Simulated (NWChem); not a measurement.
# C₅H₈; SMILES C(/C=C/C)=C

```xyz
13

C     -0.2526     2.5292     0.0000
C      0.3964     1.3558     0.0000
C     -0.2482     0.0538     0.0000
C      0.4125    -1.1163     0.0000
C     -0.2185    -2.4658     0.0000
H     -1.3463     2.5742     0.0000
H      0.2849     3.4803     0.0000
H      1.4936     1.3534     0.0000
H     -1.3461     0.0469     0.0000
H      1.5105    -1.0886     0.0000
H      0.0912    -3.0515     0.8825
H     -1.3167    -2.4035     0.0000
H      0.0912    -3.0515    -0.8825
```
Atoms are numbered in this order, from 1.

Results from NWChem. The geometry was optimised at PBE0/def2-SVP. No frequency run checked for a minimum. Ions are spin-unrestricted doublets at the neutral geometry; other ion states weren't tried.

Task: Among these, which level gives the lowest value of “vertical ionisation energy, ΔSCF (eV)”?
A. B3LYP/def2-SVP
B. BHandHLYP/def2-SVP
C. PBE0/def2-SVP
D. Hartree-Fock/def2-SVP

Result: D, Hartree-Fock/def2-SVP. Values: Hartree-Fock/def2-SVP 7.23; BHandHLYP/def2-SVP 8.21; B3LYP/def2-SVP 8.36; PBE0/def2-SVP 8.37
